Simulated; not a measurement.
**C16H11NS (SMILES c1ccc2c(c1)sc1ccc(-n3cccc3)cc12): CASSCF(10,10)/MIDI (density fitting with def2-universal-jkfit, def2-SVP-rifit for correlation, ground state)**

Aim: the energy difference between two shapes of C16H11NS at CASSCF(10,10)/MIDI (density fitting with def2-universal-jkfit, def2-SVP-rifit for correlation, ground state), from 2 runs. 

Program for the calculation: unnamed code.

## 1. Starting point

C16H11NS has 29 atoms, charge 0, and is taken as a singlet. SMILES: `c1ccc2c(c1)sc1ccc(-n3cccc3)cc12`. Geometry: relaxed at GFN2-xTB.

Some bond lengths: C1–C2 1.392 Å, C2–C3 1.380 Å, C3–C4 1.392 Å, C4–C5 1.405 Å, C1–C6 1.381 Å, C5–C6 1.385 Å, C5–S7 1.750 Å, S7–C8 1.748 Å, C8–C9 1.384 Å, C9–C10 1.378 Å, C10–C11 1.403 Å, C11–N12 1.398 Å, N12–C13 1.371 Å, C13–C14 1.363 Å, C14–C15 1.412 Å, N12–C16 1.371 Å. Some angles: C1–C2–C3 120.7°, C2–C1–C6 120.7°, C2–C3–C4 119.6°, C3–C4–C5 118.8°, C3–C4–C18 129.3°, C5–C4–C18 111.9°, C4–C5–C6 121.6°, C4–C5–S7 112.7°, C6–C5–S7 125.7°, C1–C6–C5 118.5°.

## 2. Energy and gradient at CASSCF(10,10)/MIDI (density fitting with def2-universal-jkfit, def2-SVP-rifit for correlation, ground state)

Contents of run.yaml:

```yaml
crystal:
  periodic: [false, false, false]
  atoms:
    - {symbol: C, position_ang: [-4.893480, 0.759600, -0.000000]}
    - {symbol: C, position_ang: [-3.925230, 1.759290, -0.000000]}
    - {symbol: C, position_ang: [-2.582830, 1.441090, 0.000000]}
    - {symbol: C, position_ang: [-2.191880, 0.105180, 0.000000]}
    - {symbol: C, position_ang: [-3.183160, -0.891050, 0.000000]}
    - {symbol: C, position_ang: [-4.531320, -0.573390, 0.000000]}
    - {symbol: S, position_ang: [-2.515590, -2.509050, 0.000000]}
    - {symbol: C, position_ang: [-0.892340, -1.860930, 0.000000]}
    - {symbol: C, position_ang: [0.284430, -2.589610, -0.000000]}
    - {symbol: C, position_ang: [1.488230, -1.918160, -0.000000]}
    - {symbol: C, position_ang: [1.547170, -0.516100, 0.000000]}
    - {symbol: N, position_ang: [2.781060, 0.142130, 0.000000]}
    - {symbol: C, position_ang: [2.973920, 1.499240, 0.000000]}
    - {symbol: C, position_ang: [4.310950, 1.761930, -0.000000]}
    - {symbol: C, position_ang: [4.977130, 0.517490, -0.000000]}
    - {symbol: C, position_ang: [4.017390, -0.449810, 0.000000]}
    - {symbol: C, position_ang: [0.356560, 0.203250, 0.000000]}
    - {symbol: C, position_ang: [-0.865220, -0.457240, 0.000000]}
    - {symbol: H, position_ang: [-5.939200, 1.027690, -0.000000]}
    - {symbol: H, position_ang: [-4.230370, 2.794940, -0.000000]}
    - {symbol: H, position_ang: [-1.835720, 2.220330, 0.000000]}
    - {symbol: H, position_ang: [-5.275290, -1.354770, -0.000000]}
    - {symbol: H, position_ang: [0.259460, -3.668010, -0.000000]}
    - {symbol: H, position_ang: [2.394230, -2.499990, -0.000000]}
    - {symbol: H, position_ang: [2.162270, 2.196490, 0.000000]}
    - {symbol: H, position_ang: [4.767280, 2.731980, -0.000000]}
    - {symbol: H, position_ang: [6.037360, 0.359060, -0.000000]}
    - {symbol: H, position_ang: [4.148460, -1.511720, -0.000000]}
    - {symbol: H, position_ang: [0.355720, 1.280110, 0.000000]}
basis:
  gaussian:
    orbitals: MIDI.json
    fitting:
      mean_field: def2-universal-jkfit
      correlation: def2-SVP-rifit.json
correlation:
  active_space:
    window: {electrons: 10, orbitals: 10}
    states: [{multiplicity: 1, weights: [1]}]
    root: 0
  electrons: outside_noble_gas
accuracy: high
output:
  forces: true
  orbitals: {seedname: orbitals}
```

The basis set MIDI is read from a file made from the Basis Set Exchange's data (not shown).

The run is started by

```
dft run run.yaml --threads 8 --pin off --max-ram 17400MiB --events-out events.jsonl --progress --plain --runs-dir runs
```

Standard output:

```text
Warning: RAYON_NUM_THREADS=8 ignored (pool sized by the plan → 8); use --threads N
Functional definition: HF
  name "HF"
  exchange = exact_x
  correlation = 0
1603 factors; integrals over basis functions are off by at most 1.3e-2 eV
mean field evaluation 1: about -28791.7672 eV, gradient 4.3e1 eV
mean field evaluation 2: about -28797.2534 eV, gradient 1.8e1 eV
mean field evaluation 4: about -28798.1283 eV, gradient 1.3e0 eV
mean field evaluation 8: about -28798.1355 eV, gradient 2.4e-8 eV
mean field -28798.13546163 eV, -1058.3119581376 hartree, gradient 2.4e-8 eV, S^2 0.000000; 0 other end points of the search recorded, 0 dependent functions left out
reference -28798.13546163 eV, -1058.3119581376 hartree; 65, 65 occupied and 123, 123 virtual orbitals, 1603 factors
state -28801.20969434 eV, -1058.4249341060 hartree
2 active orbitals were swapped for others, from the solution at -28801.18274489 eV, -1058.4239437321 hartree to that at -28801.20969434 eV, -1058.4249341060 hartree; typed "places" are swapped only where nearly empty or full, and so, without "given_window_search", are "orbital_numbers", "shells" and a window whose orbitals a file names under [Active]
the orbitals are reached from a further start. From the first start the search ends at -28800.87369420 eV, -1058.4125863286 hartree
the calculation of the forces begins
Total energy: -28801.20969434 eV, -1058.4249341060 hartree
Atom 0 at    -4.893480     0.759600    -0.000000 Å, force    -0.595744     0.173525     0.000000 eV/Å
Atom 1 at    -3.925230     1.759290    -0.000000 Å, force    -0.207887     0.589992    -0.000000 eV/Å
Atom 2 at    -2.582830     1.441090     0.000000 Å, force     0.454267     0.235146     0.000000 eV/Å
Atom 3 at    -2.191880     0.105180     0.000000 Å, force    -0.662389    -0.236445    -0.000000 eV/Å
Atom 4 at    -3.183160    -0.891050     0.000000 Å, force    -0.953367     2.562912     0.000000 eV/Å
Atom 5 at    -4.531320    -0.573390     0.000000 Å, force    -0.041940    -0.353498    -0.000000 eV/Å
Atom 6 at    -2.515590    -2.509050     0.000000 Å, force    -1.458450    -3.461003    -0.000000 eV/Å
Atom 7 at    -0.892340    -1.860930     0.000000 Å, force     2.734073     1.082942     0.000000 eV/Å
Atom 8 at     0.284430    -2.589610    -0.000000 Å, force     0.193592     0.363880    -0.000000 eV/Å
Atom 9 at     1.488230    -1.918160    -0.000000 Å, force    -0.077458    -0.251930     0.000000 eV/Å
Atom 10 at     1.547170    -0.516100     0.000000 Å, force    -0.696772    -0.534145    -0.000000 eV/Å
Atom 11 at     2.781060     0.142130     0.000000 Å, force     0.057155     0.037579     0.000000 eV/Å
Atom 12 at     2.973920     1.499240     0.000000 Å, force     0.288067     1.296991     0.000000 eV/Å
Atom 13 at     4.310950     1.761930    -0.000000 Å, force    -0.577479     0.304278    -0.000000 eV/Å
Atom 14 at     4.977130     0.517490    -0.000000 Å, force    -0.063583    -0.650303     0.000000 eV/Å
Atom 15 at     4.017390    -0.449810     0.000000 Å, force     1.236014    -0.482657    -0.000000 eV/Å
Atom 16 at     0.356560     0.203250     0.000000 Å, force     0.045765     0.311453     0.000000 eV/Å
Atom 17 at    -0.865220    -0.457240     0.000000 Å, force     0.435560    -0.816147    -0.000000 eV/Å
Atom 18 at    -5.939200     1.027690    -0.000000 Å, force     0.138015    -0.039316    -0.000000 eV/Å
Atom 19 at    -4.230370     2.794940    -0.000000 Å, force     0.049523    -0.136549    -0.000000 eV/Å
Atom 20 at    -1.835720     2.220330     0.000000 Å, force    -0.107293    -0.073429     0.000000 eV/Å
Atom 21 at    -5.275290    -1.354770    -0.000000 Å, force     0.101632     0.095111     0.000000 eV/Å
Atom 22 at     0.259460    -3.668010    -0.000000 Å, force     0.019321     0.148091    -0.000000 eV/Å
Atom 23 at     2.394230    -2.499990    -0.000000 Å, force    -0.177698     0.128697    -0.000000 eV/Å
Atom 24 at     2.162270     2.196490     0.000000 Å, force     0.059496    -0.158952     0.000000 eV/Å
Atom 25 at     4.767280     2.731980    -0.000000 Å, force    -0.090439    -0.019160    -0.000000 eV/Å
Atom 26 at     6.037360     0.359060    -0.000000 Å, force    -0.066113    -0.063058     0.000000 eV/Å
Atom 27 at     4.148460    -1.511720    -0.000000 Å, force    -0.099715     0.139684     0.000000 eV/Å
Atom 28 at     0.355720     1.280110     0.000000 Å, force     0.063846    -0.193689     0.000000 eV/Å
Dipole moment:    -0.100315     0.325391    -0.000000 e Å
```

Run time: 86 s. Hardware: 8 threads of Arm Neoverse V1, shared host; peak memory 1.5 GiB.

## 3. The distorted shape, same level

Changes to run.yaml since step 2:

```diff
@@ -7,3 +7,3 @@
     - {symbol: C, position_ang: [-2.191880, 0.105180, 0.000000]}
-    - {symbol: C, position_ang: [-3.183160, -0.891050, 0.000000]}
+    - {symbol: C, position_ang: [-3.450177, -0.243877, 0.000000]}
     - {symbol: C, position_ang: [-4.531320, -0.573390, 0.000000]}
```

The basis set MIDI is read from a file made from the Basis Set Exchange's data (not shown).

The run is started by

```
dft run run.yaml --threads 8 --pin off --max-ram 17400MiB --events-out events.jsonl --progress --plain --runs-dir runs
```

Standard output:

```text
Warning: RAYON_NUM_THREADS=8 ignored (pool sized by the plan → 8); use --threads N
[... 4 set-up lines as earlier in the session ...]
1603 factors; integrals over basis functions are off by at most 1.2e-2 eV
mean field evaluation 1: about -28782.2610 eV, gradient 4.4e1 eV
mean field evaluation 2: about -28787.9576 eV, gradient 1.9e1 eV
mean field evaluation 4: about -28788.9693 eV, gradient 1.6e0 eV
mean field evaluation 8: about -28788.9824 eV, gradient 3.7e-8 eV
mean field evaluation 16: about -28776.4507 eV, gradient 2.0e1 eV
mean field -28788.98240288 eV, -1057.9755894327 hartree, gradient 3.7e-8 eV, S^2 0.000000; 2 other end points of the search recorded, 0 dependent functions left out
reference -28788.98240288 eV, -1057.9755894327 hartree; 65, 65 occupied and 123, 123 virtual orbitals, 1603 factors
state -28792.08748842 eV, -1058.0896992217 hartree
2 active orbitals were swapped for others, from the solution at -28791.81396922 eV, -1058.0796475765 hartree to that at -28791.86070027 eV, -1058.0813649107 hartree; typed "places" are swapped only where nearly empty or full, and so, without "given_window_search", are "orbital_numbers", "shells" and a window whose orbitals a file names under [Active]
2 active orbitals were swapped for others, from the solution at -28791.86070027 eV, -1058.0813649107 hartree to that at -28792.08748842 eV, -1058.0896992217 hartree; typed "places" are swapped only where nearly empty or full, and so, without "given_window_search", are "orbital_numbers", "shells" and a window whose orbitals a file names under [Active]
the calculation of the forces begins
Total energy: -28792.08748842 eV, -1058.0896992217 hartree
Atom 0 at    -4.893480     0.759600    -0.000000 Å, force    -4.737891     5.082299    -0.000000 eV/Å
Atom 1 at    -3.925230     1.759290    -0.000000 Å, force    -1.460572     2.076246     0.000000 eV/Å
Atom 2 at    -2.582830     1.441090     0.000000 Å, force     3.567891     3.875516    -0.000000 eV/Å
Atom 3 at    -2.191880     0.105180     0.000000 Å, force     0.802625     6.153404     0.000000 eV/Å
Atom 4 at    -3.450177    -0.243877     0.000000 Å, force    20.857079   -12.177037     0.000000 eV/Å
Atom 5 at    -4.531320    -0.573390     0.000000 Å, force   -19.002986    -2.966925    -0.000000 eV/Å
Atom 6 at    -2.515590    -2.509050     0.000000 Å, force    -2.111661    -2.066818     0.000000 eV/Å
Atom 7 at    -0.892340    -1.860930     0.000000 Å, force     0.539676     0.714349     0.000000 eV/Å
Atom 8 at     0.284430    -2.589610    -0.000000 Å, force     0.142608     0.149316     0.000000 eV/Å
Atom 9 at     1.488230    -1.918160    -0.000000 Å, force     0.578066    -0.151144     0.000000 eV/Å
Atom 10 at     1.547170    -0.516100     0.000000 Å, force    -0.872554    -0.459818    -0.000000 eV/Å
Atom 11 at     2.781060     0.142130     0.000000 Å, force     0.319549     0.241957     0.000000 eV/Å
Atom 12 at     2.973920     1.499240     0.000000 Å, force     0.263656     1.179081    -0.000000 eV/Å
Atom 13 at     4.310950     1.761930    -0.000000 Å, force    -0.498152     0.288537    -0.000000 eV/Å
Atom 14 at     4.977130     0.517490    -0.000000 Å, force    -0.040021    -0.566054     0.000000 eV/Å
Atom 15 at     4.017390    -0.449810     0.000000 Å, force     1.109866    -0.460577    -0.000000 eV/Å
Atom 16 at     0.356560     0.203250     0.000000 Å, force    -0.169696     0.916268     0.000000 eV/Å
Atom 17 at    -0.865220    -0.457240     0.000000 Å, force    -0.048896    -1.962659    -0.000000 eV/Å
Atom 18 at    -5.939200     1.027690    -0.000000 Å, force     0.091947     0.202309     0.000000 eV/Å
Atom 19 at    -4.230370     2.794940    -0.000000 Å, force     0.027098    -0.302543     0.000000 eV/Å
Atom 20 at    -1.835720     2.220330     0.000000 Å, force    -0.247909     0.253534     0.000000 eV/Å
Atom 21 at    -5.275290    -1.354770    -0.000000 Å, force     1.122766    -0.159081     0.000000 eV/Å
Atom 22 at     0.259460    -3.668010    -0.000000 Å, force    -0.064565     0.206795     0.000000 eV/Å
Atom 23 at     2.394230    -2.499990    -0.000000 Å, force    -0.117725     0.151559    -0.000000 eV/Å
Atom 24 at     2.162270     2.196490     0.000000 Å, force     0.058844    -0.156456    -0.000000 eV/Å
Atom 25 at     4.767280     2.731980    -0.000000 Å, force    -0.084465    -0.014880     0.000000 eV/Å
Atom 26 at     6.037360     0.359060    -0.000000 Å, force    -0.063081    -0.062390    -0.000000 eV/Å
Atom 27 at     4.148460    -1.511720    -0.000000 Å, force    -0.105205     0.141475     0.000000 eV/Å
Atom 28 at     0.355720     1.280110     0.000000 Å, force     0.143708    -0.126262    -0.000000 eV/Å
Dipole moment:    -0.781825     1.103782     0.000000 e Å
```

Run time: 83 s. Hardware: 8 threads of Arm Neoverse V1, shared host; peak memory 1.5 GiB.

## 4. What came out

Level: CASSCF(10,10)/MIDI (density fitting with def2-universal-jkfit, def2-SVP-rifit for correlation, ground state).

```
                                           quantity           value
                          first shape: total energy  -1058.42493 Eh
    first shape: dipole moment (correlated density)          1.64 D
              first shape: largest force on an atom      3.756 eV/Å
                      distorted shape: total energy  -1058.08970 Eh
distorted shape: dipole moment (correlated density)          6.50 D
          distorted shape: largest force on an atom     24.152 eV/Å
             energy change with the atoms displaced        9.122 eV
```

With the atoms displaced the energy rises by 9.12 eV (210 kcal/mol). The first shape isn't relaxed at this level, so the change isn't measured from a minimum. The largest force (first shape) is 3.76 eV/Å: the shape isn't a stationary point for this species at this level. Mulliken charges (distorted shape) run from -0.87 on N12 to +0.33 on H22.
